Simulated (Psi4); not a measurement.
# BP86/6-31G(d) (spherical functions, sweep point 7) run of As2 (SMILES [As]#[As])

What is the vertical singlet–triplet gap of As2 at BP86/6-31G* (spherical functions, sweep point 7)? The job is set up through a Python script.

The results are computed with Psi4 1.11.

4 further runs of the same task are left out: 4 set aside as unsound or not needed. Runs told in other sessions of the task aren't counted.

## (1) The structure to begin with

As2 has 2 atoms, charge 0, and is taken as a singlet. SMILES: `[As]#[As]`. The coordinates come from a PBE0-D4/def2-TZVP relaxation.

Bond lengths: As1–As2 2.089 Å.

## (2) The energy at BP86/6-31G(d) (spherical functions, sweep point 7)

Contents of job.py:

```python
import psi4

psi4.set_memory(1600000000)
psi4.set_num_threads(1)
psi4.core.set_output_file('as2.out', False)

molecule = psi4.geometry("""
As     0.000000     0.000000     0.002480
As     0.000000     0.000000     2.091490
symmetry c1
""")

options = {'reference': 'rks', 'puream': True, 'scf_type': 'pk', 'dft_radial_points': 150, 'dft_spherical_points': 974}
psi4.set_options(options)

e = psi4.energy('bp86/6-31G*')
print(f'total energy {e:.8f} hartree = {e * 27.211386:.5f} eV')
for k, v in sorted(psi4.core.scalar_variables().items()):
    print(f'{k:45s} {v:18.10f}')
```

Command:

```console
$ python job.py
```

as2.out:

```text
[...]
  Running in c1 symmetry.
[...]
  Nuclear repulsion =  275.859848645832244
[...]
  Multiplicity = 1
[...]
  Nalpha       = 33
  Nbeta        = 33
[...]
    Number of basis functions: 64
[...]
   @RKS iter   1: -4469.63218284046434   -3.97393e+00   5.73981e-02 ADIIS/DIIS
[...]
   @RKS iter   7: -4471.73380524374443   -2.71370e-07   3.47073e-07 DIIS
[...]
    Orbital Energies [Eh]
    ---------------------
    Doubly Occupied:
       1A   -424.238314     2A   -424.238268     3A    -53.251411
       4A    -53.251323     5A    -47.636116     6A    -47.636116
       7A    -47.636109     8A    -47.636109     9A    -47.634547
      10A    -47.634510    11A     -6.768521    12A     -6.768372
      13A     -4.871460    14A     -4.871460    15A     -4.871370
      16A     -4.871370    17A     -4.868578    18A     -4.867315
      19A     -1.531994    20A     -1.526449    21A     -1.526449
      22A     -1.526196    23A     -1.526196    24A     -1.525555
      25A     -1.525554    26A     -1.520917    27A     -1.520917
      28A     -1.517213    29A     -0.615471    30A     -0.444593
      31A     -0.253287    32A     -0.244417    33A     -0.244417
[...]
  @RKS Final Energy: -4471.73380524374443
   => Energetics <=
    Nuclear Repulsion Energy =            275.8598486458322441
    One-Electron Energy =               -6777.2771134979248018
    Two-Electron Energy =                2196.2609168846743160
    DFT Exchange-Correlation Energy =    -166.5774572763255605
    Empirical Dispersion Energy =           0.0000000000000000
    VV10 Nonlocal Energy =                  0.0000000000000000
    Total Energy =                      -4471.7338052437444276
[...]
 Multipole Moments:
 ------------------------------------------------------------------------------------
     Multipole            Electronic (a.u.)      Nuclear  (a.u.)        Total (a.u.)
 ------------------------------------------------------------------------------------
 L = 1.  Multiply by 2.5417464519 to convert [e a0] to [Debye]
 Dipole X            :          0.0000000            0.0000000            0.0000000
 Dipole Y            :          0.0000000            0.0000000            0.0000000
 Dipole Z            :          0.0000000            0.0000000            0.0000000
 Magnitude           :                                                    0.0000000
[...]
```

Standard output:

```text
total energy -4471.73380524 hartree = -121682.07466 eV
CURRENT ENERGY                                  -4471.7338052437
CURRENT REFERENCE ENERGY                        -4471.7338052437
DD SOLVATION ENERGY                                 0.0000000000
DFT FUNCTIONAL TOTAL ENERGY                     -4471.7338052437
DFT TOTAL ENERGY                                -4471.7338052437
DFT VV10 ENERGY                                     0.0000000000
DFT XC ENERGY                                    -166.5774572763
GRID ELECTRONS ALPHA                               32.9999999793
GRID ELECTRONS BETA                                32.9999999793
GRID ELECTRONS TOTAL                               65.9999999585
NUCLEAR REPULSION ENERGY                          275.8598486458
ONE-ELECTRON ENERGY                             -6777.2771134979
PCM POLARIZATION ENERGY                             0.0000000000
PE ENERGY                                           0.0000000000
SCF ITERATION ENERGY                            -4471.7338052437
SCF ITERATIONS                                      7.0000000000
SCF TOTAL ENERGY                                -4471.7338052437
TWO-ELECTRON ENERGY                              2196.2609168847
XC GRID RADIAL POINTS                             150.0000000000
XC GRID SPHERICAL POINTS                          974.0000000000
XC GRID TOTAL POINTS                           264330.0000000000
```

Wall time 6.6 s (1 thread of Intel Xeon Platinum 8259CL at 2.50GHz (Skylake/Cascade Lake), shared host); peak memory 0.62 GiB.

## (3) The triplet, same level

Contents of calc.py:

```python
import psi4

psi4.set_memory('1600 MB')
psi4.set_num_threads(1)
psi4.set_output_file('output.dat', False)

molecule = psi4.geometry("""
0 3
As     0.000000     0.000000     0.002480
As     0.000000     0.000000     2.091490
symmetry c1
""")

psi4.set_options({
    'basis': '6-31G*',
    'reference': 'uks',
    'puream': True,
    'scf_type': 'pk',
    'dft_radial_points': 150,
    'dft_spherical_points': 974,
    'maxiter': 100,
})

e = psi4.energy("bp86", molecule=molecule)
print('E =', round(e, 9))
```

Command:

```console
$ python calc.py
```

output.dat:

```text
[...]
  Running in c1 symmetry.
[...]
  Nuclear repulsion =  275.859848645832244
[...]
  Multiplicity = 3
[...]
  Nalpha       = 34
  Nbeta        = 32
[...]
    Number of basis functions: 64
[...]
   @UKS iter   1: -4469.52390967140218   -3.86566e+00   5.74172e-02 DIIS/ADIIS
[...]
   @UKS iter  30: -4471.64239001848819   -9.61336e-09   1.71710e-07 DIIS
[...]
   @S^2 Observed:                2.003119128E+00
[...]
    Orbital Energies [Eh]
    ---------------------
    Alpha Occupied:
       1A   -424.239295     2A   -424.239248     3A    -53.252994
       4A    -53.252905     5A    -47.638301     6A    -47.638294
       7A    -47.637538     8A    -47.637530     9A    -47.636139
      10A    -47.636102    11A     -6.771575    12A     -6.771425
      13A     -4.875129    14A     -4.875036    15A     -4.873905
      16A     -4.873812    17A     -4.871961    18A     -4.870677
      19A     -1.536185    20A     -1.531543    21A     -1.530181
      22A     -1.530046    23A     -1.529682    24A     -1.529556
      25A     -1.529506    26A     -1.525703    27A     -1.523977
      28A     -1.520846    29A     -0.642096    30A     -0.457372
      31A     -0.278621    32A     -0.261968    33A     -0.258415
      34A     -0.155549
[...]
  @UKS Final Energy: -4471.64239001848819
   => Energetics <=
    Nuclear Repulsion Energy =            275.8598486458322441
    One-Electron Energy =               -6776.9755109638408612
    Two-Electron Energy =                2196.0932807765593680
    DFT Exchange-Correlation Energy =    -166.6200084770388514
    Empirical Dispersion Energy =           0.0000000000000000
    VV10 Nonlocal Energy =                  0.0000000000000000
    Total Energy =                      -4471.6423900184881859
  UHF NO Occupations:
  HONO-2 :   32  A 1.9991287
  HONO-1 :   33  A 1.0000000
[...]
 Multipole Moments:
 ------------------------------------------------------------------------------------
     Multipole            Electronic (a.u.)      Nuclear  (a.u.)        Total (a.u.)
 ------------------------------------------------------------------------------------
 L = 1.  Multiply by 2.5417464519 to convert [e a0] to [Debye]
 Dipole X            :          0.0000000            0.0000000            0.0000000
 Dipole Y            :          0.0000000            0.0000000            0.0000000
 Dipole Z            :         -0.0000010            0.0000000           -0.0000010
 Magnitude           :                                                    0.0000010
[...]
```

Standard output:

```text
E = -4471.642390018
```

Wall time 21 s (1 thread of Intel Xeon Platinum 8259CL at 2.50GHz (Skylake/Cascade Lake), shared host); peak memory 0.62 GiB.

## (4) What came out

At BP86/6-31G* (spherical functions, sweep point 7):

| quantity | value |
| --- | --- |
| singlet: total energy | -4471.73381 Eh |
| singlet: dipole moment | 0.00 D |
| singlet: HOMO energy | -6.65 eV |
| singlet: LUMO energy | -3.47 eV |
| singlet: HOMO–LUMO gap | 3.18 eV |
| triplet: total energy | -4471.64239 Eh |
| triplet: dipole moment | 0.00 D |
| triplet: HOMO energy (highest over α and β) | -4.23 eV |
| triplet: ⟨S²⟩ | 2.003 |
| vertical energy of the triplet above the singlet | 2.488 eV |

In words: At this shape the triplet lies 2.49 eV (57 kcal/mol) above the singlet.
